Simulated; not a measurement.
A first try at an active-space calculation of GeH₂S₂, SMILES [SH][Ge][SH], using the DFT code, driven from Python.

`run_cas.py`
```python
import dft as az

geh2s2 = (
    az.Crystal.molecule()
    .atom("S", (-1.3908, -0.6674, -0.9166))
    .atom("Ge", (-0.5334, 1.1557, 0.0365))
    .atom("S", (1.3964, 0.5999, 0.9072))
    .atom("H", (-1.3538, -1.335, 0.2752))
    .atom("H", (1.9314, 0.1731, -0.3438))
)

base = (
    geh2s2.calculation()
    .basis(gaussian="def2-SVP")
    .correlation(active_electrons=4, active_orbitals=4)
)
for method in ["sc_nevpt2"]:
    r = (base if method is None else base.correlation(method)).run(threads=1).report()
    space = r["configurations"]
    state = space["states"][0]
    print(method or "casscf", f"total {r['free_energy_ev'] / 27.211386246:.6f} Ha, active-space state {state['energy']['hartree']:.6f} Ha, mean field {r['reference_energy_ev'] / 27.211386246:.6f} Ha")
    print("  determinants", state["n_determinants"], " natural occupations", [round(n, 3) for n in space["natural_occupations"]])
```

```console
$ python run_cas.py
Traceback (most recent call last):
  File "run_cas.py", line 18, in <module>
    r = (base if method is None else base.correlation(method)).run(threads=1).report()
TypeError: 'dict' object is not callable
$ echo $?
1
```

Why does it end like this?

The fault: report is a dict, not a method. The change:

```diff
--- before
+++ after
@@ -17,3 +17,3 @@
 for method in ["sc_nevpt2"]:
-    r = (base if method is None else base.correlation(method)).run(threads=1).report()
+    r = (base if method is None else base.correlation(method)).run(threads=1).report
     space = r["configurations"]
```

With that change:

```console
$ python run_cas.py
sc_nevpt2 total -2871.567563 Ha, active-space state -2871.132064 Ha, mean field -2871.097099 Ha
  determinants 36  natural occupations [1.97, 1.93, 0.07, 0.03]
```

Total energies depend on the basis set; only differences at equal settings carry meaning. The geometry is a force-field or estimated start, not a minimum of this method, and the basis set is short of its limit. The active space starts as a window about the frontier orbitals and is then optimised, not chosen by chemistry. Timing: 14 s on 1 thread of Arm Neoverse V1, with other jobs on the host, peak memory 0.27 GiB.

(Lines on the test bed's own set-up are left out of the output.)
